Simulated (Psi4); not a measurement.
# As2 (SMILES [As]#[As]): revPBE/def2-TZVPPD

What is the energy change on altering one bond length of As2 at revPBE/def2-TZVPPD? 

Program for the calculation: Psi4 1.11.

2 further runs of the same task are left out: 1 that didn't finish, 1 set aside as unsound or not needed.

## 1. The molecule

The species is As2 (2 atoms), meant as a singlet with charge 0. SMILES: `[As]#[As]`. The shape is that of a PBE0-D4/def2-TZVP optimisation.

Bond lengths: As1–As2 2.089 Å.

## 2. Energy and gradient at revPBE/def2-TZVPPD

calc.inp

```
memory 2.2 GB

molecule {
  0 1
  As
  As 1 R2

  R2 = 2.08901
  symmetry c1
}

set {
  basis                def2-TZVPPD
  reference            rks
  puream               true
  e_convergence        1e-09
  d_convergence        1e-08
  scf_type             pk
  dft_radial_points    99
  dft_spherical_points 590
}

E, wfn = gradient('revpbe', return_wfn=True)
print_variables()
```

On the command line:

```
$ psi4 calc.inp calc.out -n 1
```

calc.out:

```text
[...]
  Running in c1 symmetry.
[...]
  Nuclear repulsion =  275.859848645832130
[...]
  Multiplicity = 1
[...]
  Nalpha       = 33
  Nbeta        = 33
[...]
    Number of basis functions: 108
[...]
   @RKS iter   1: -4468.98469508301605   -3.54111e+00   3.67010e-02 DIIS/ADIIS
[...]
   @RKS iter   9: -4471.41315323753679   -5.36602e-11   3.81686e-09 DIIS
[...]
    Orbital Energies [Eh]
    ---------------------
    Doubly Occupied:
       1A   -424.159840     2A   -424.159831     3A    -53.213994
       4A    -53.213949     5A    -47.587758     6A    -47.587758
       7A    -47.587738     8A    -47.587738     9A    -47.585694
      10A    -47.585659    11A     -6.746070    12A     -6.745946
      13A     -4.847498    14A     -4.847498    15A     -4.847399
      16A     -4.847399    17A     -4.842742    18A     -4.841469
      19A     -1.522820    20A     -1.518892    21A     -1.518891
      22A     -1.518226    23A     -1.518226    24A     -1.517793
      25A     -1.517793    26A     -1.512131    27A     -1.512131
      28A     -1.507836    29A     -0.604341    30A     -0.434483
      31A     -0.246688    32A     -0.238954    33A     -0.238954
[...]
  @RKS Final Energy: -4471.41315323753679
   => Energetics <=
    Nuclear Repulsion Energy =            275.8598486458321304
    One-Electron Energy =               -6778.8730578634849735
    Two-Electron Energy =                2197.3145837957808908
    DFT Exchange-Correlation Energy =    -165.7145278156651216
    Empirical Dispersion Energy =           0.0000000000000000
    VV10 Nonlocal Energy =                  0.0000000000000000
    Total Energy =                      -4471.4131532375367897
[...]
 Multipole Moments:
 ------------------------------------------------------------------------------------
     Multipole            Electronic (a.u.)      Nuclear  (a.u.)        Total (a.u.)
 ------------------------------------------------------------------------------------
 L = 1.  Multiply by 2.5417464519 to convert [e a0] to [Debye]
 Dipole X            :          0.0000000            0.0000000            0.0000000
 Dipole Y            :         -0.0000000            0.0000000           -0.0000000
 Dipole Z            :          0.0000002            0.0000000            0.0000002
 Magnitude           :                                                    0.0000002
[...]
  -Total Gradient:
     Atom            X                  Y                   Z
    ------   -----------------  -----------------  -----------------
       1       -0.000000000001     0.000000000002     0.018286887953
       2        0.000000000001     0.000000000001    -0.018286887948
[...]
```

It took 41 s on 1 thread of AMD EPYC 7R43 (Zen 3), shared host; peak memory 0.77 GiB.

## 3. The distorted shape: a single-point energy at revPBE/def2-TZVPPD

as2.xyz

```xyz
2
As2
As     0.000000     0.000000    -0.624210
As     0.000000     0.000000     2.091490
```

job.py

```python
import psi4

psi4.set_memory('2200 MB')
psi4.set_num_threads(1)
psi4.core.set_output_file('as2.out', False)

with open('as2.xyz') as f:
    atoms = ''.join(f.readlines()[2:])
m = psi4.geometry('0 1\n' + atoms + 'symmetry c1')

psi4.set_options({
    'basis': 'def2-TZVPPD',
    'reference': 'rks',
    'puream': True,
    'e_convergence': 1e-09,
    'd_convergence': 1e-08,
    'scf_type': 'pk',
    'dft_radial_points': 99,
    'dft_spherical_points': 590,
})

result = psi4.energy("revpbe", molecule=m)
print(f'total energy {result:.8f} hartree = {result * 27.211386:.5f} eV')
for k, v in sorted(psi4.core.scalar_variables().items()):
    print(f'{k:45s} {v:18.10f}')
```

On the command line:

```
$ python job.py
```

as2.out:

```text
[...]
  Running in c1 symmetry.
[...]
  Nuclear repulsion =  212.200899370191820
[...]
  Multiplicity = 1
[...]
  Nalpha       = 33
  Nbeta        = 33
[...]
    Number of basis functions: 108
[...]
   @RKS iter   1: -4468.95802173281572   -3.97842e+00   3.64376e-02 DIIS/ADIIS
[...]
   @RKS iter  11: -4471.33604139875115    1.81899e-12   6.66989e-11 DIIS
[...]
    Orbital Energies [Eh]
    ---------------------
    Doubly Occupied:
       1A   -424.182920     2A   -424.182918     3A    -53.234176
       4A    -53.234167     5A    -47.607875     6A    -47.607875
       7A    -47.607863     8A    -47.607863     9A    -47.607185
      10A    -47.607156    11A     -6.763856    12A     -6.763846
      13A     -4.864354    14A     -4.864354    15A     -4.864353
      16A     -4.864353    17A     -4.861577    18A     -4.861551
      19A     -1.534672    20A     -1.534671    21A     -1.534631
      22A     -1.534631    23A     -1.532686    24A     -1.532686
      25A     -1.532598    26A     -1.532248    27A     -1.532248
      28A     -1.531139    29A     -0.539968    30A     -0.479869
      31A     -0.238863    32A     -0.208446    33A     -0.208446
[...]
  @RKS Final Energy: -4471.33604139875115
   => Energetics <=
    Nuclear Repulsion Energy =            212.2008993701918200
    One-Electron Energy =               -6650.6417289236633223
    Two-Electron Energy =                2132.6552002117914526
    DFT Exchange-Correlation Energy =    -165.5504120570716964
    Empirical Dispersion Energy =           0.0000000000000000
    VV10 Nonlocal Energy =                  0.0000000000000000
    Total Energy =                      -4471.3360413987511492
[...]
 Multipole Moments:
 ------------------------------------------------------------------------------------
     Multipole            Electronic (a.u.)      Nuclear  (a.u.)        Total (a.u.)
 ------------------------------------------------------------------------------------
 L = 1.  Multiply by 2.5417464519 to convert [e a0] to [Debye]
 Dipole X            :         -0.0000000            0.0000000           -0.0000000
 Dipole Y            :          0.0000000            0.0000000            0.0000000
 Dipole Z            :         -0.0000000           -0.0000000           -0.0000000
 Magnitude           :                                                    0.0000000
[...]
```

The script printed:

```text
total energy -4471.33604140 hartree = -121671.25096 eV
CURRENT ENERGY                                  -4471.3360413988
CURRENT REFERENCE ENERGY                        -4471.3360413988
DD SOLVATION ENERGY                                 0.0000000000
DFT FUNCTIONAL TOTAL ENERGY                     -4471.3360413988
DFT TOTAL ENERGY                                -4471.3360413988
DFT VV10 ENERGY                                     0.0000000000
DFT XC ENERGY                                    -165.5504120571
GRID ELECTRONS ALPHA                               32.9999994530
GRID ELECTRONS BETA                                32.9999994530
GRID ELECTRONS TOTAL                               65.9999989059
NUCLEAR REPULSION ENERGY                          212.2008993702
ONE-ELECTRON ENERGY                             -6650.6417289237
PCM POLARIZATION ENERGY                             0.0000000000
PE ENERGY                                           0.0000000000
SCF ITERATION ENERGY                            -4471.3360413988
SCF ITERATIONS                                     11.0000000000
SCF TOTAL ENERGY                                -4471.3360413988
TWO-ELECTRON ENERGY                              2132.6552002118
XC GRID RADIAL POINTS                              99.0000000000
XC GRID SPHERICAL POINTS                          590.0000000000
XC GRID TOTAL POINTS                           109238.0000000000
```

Run time: 13 s. Hardware: 1 thread of AMD EPYC 7R43 (Zen 3), shared host; peak memory 0.76 GiB.

## 4. Outcome

Level: revPBE/def2-TZVPPD.

| quantity | value |
| --- | --- |
| first shape: total energy | -4471.41315 Eh |
| first shape: dipole moment | 0.00 D |
| first shape: HOMO energy | -6.50 eV |
| first shape: LUMO energy | -3.30 eV |
| first shape: HOMO–LUMO gap | 3.20 eV |
| first shape: largest force on an atom | 0.940 eV/Å |
| distorted shape: total energy | -4471.33604 Eh |
| distorted shape: dipole moment | 0.00 D |
| distorted shape: HOMO energy | -5.67 eV |
| distorted shape: LUMO energy | -4.34 eV |
| distorted shape: HOMO–LUMO gap | 1.33 eV |
| energy change with the As1–As2 bond stretched from 2.089 to 2.716 Å | 2.098 eV |

With the As1–As2 bond stretched from 2.089 to 2.716 Å the energy rises by 2.10 eV (48 kcal/mol). The first shape isn't relaxed at this level, so the change isn't measured from a minimum. The largest force (first shape) is 0.94 eV/Å: the shape isn't a stationary point for this species at this level.
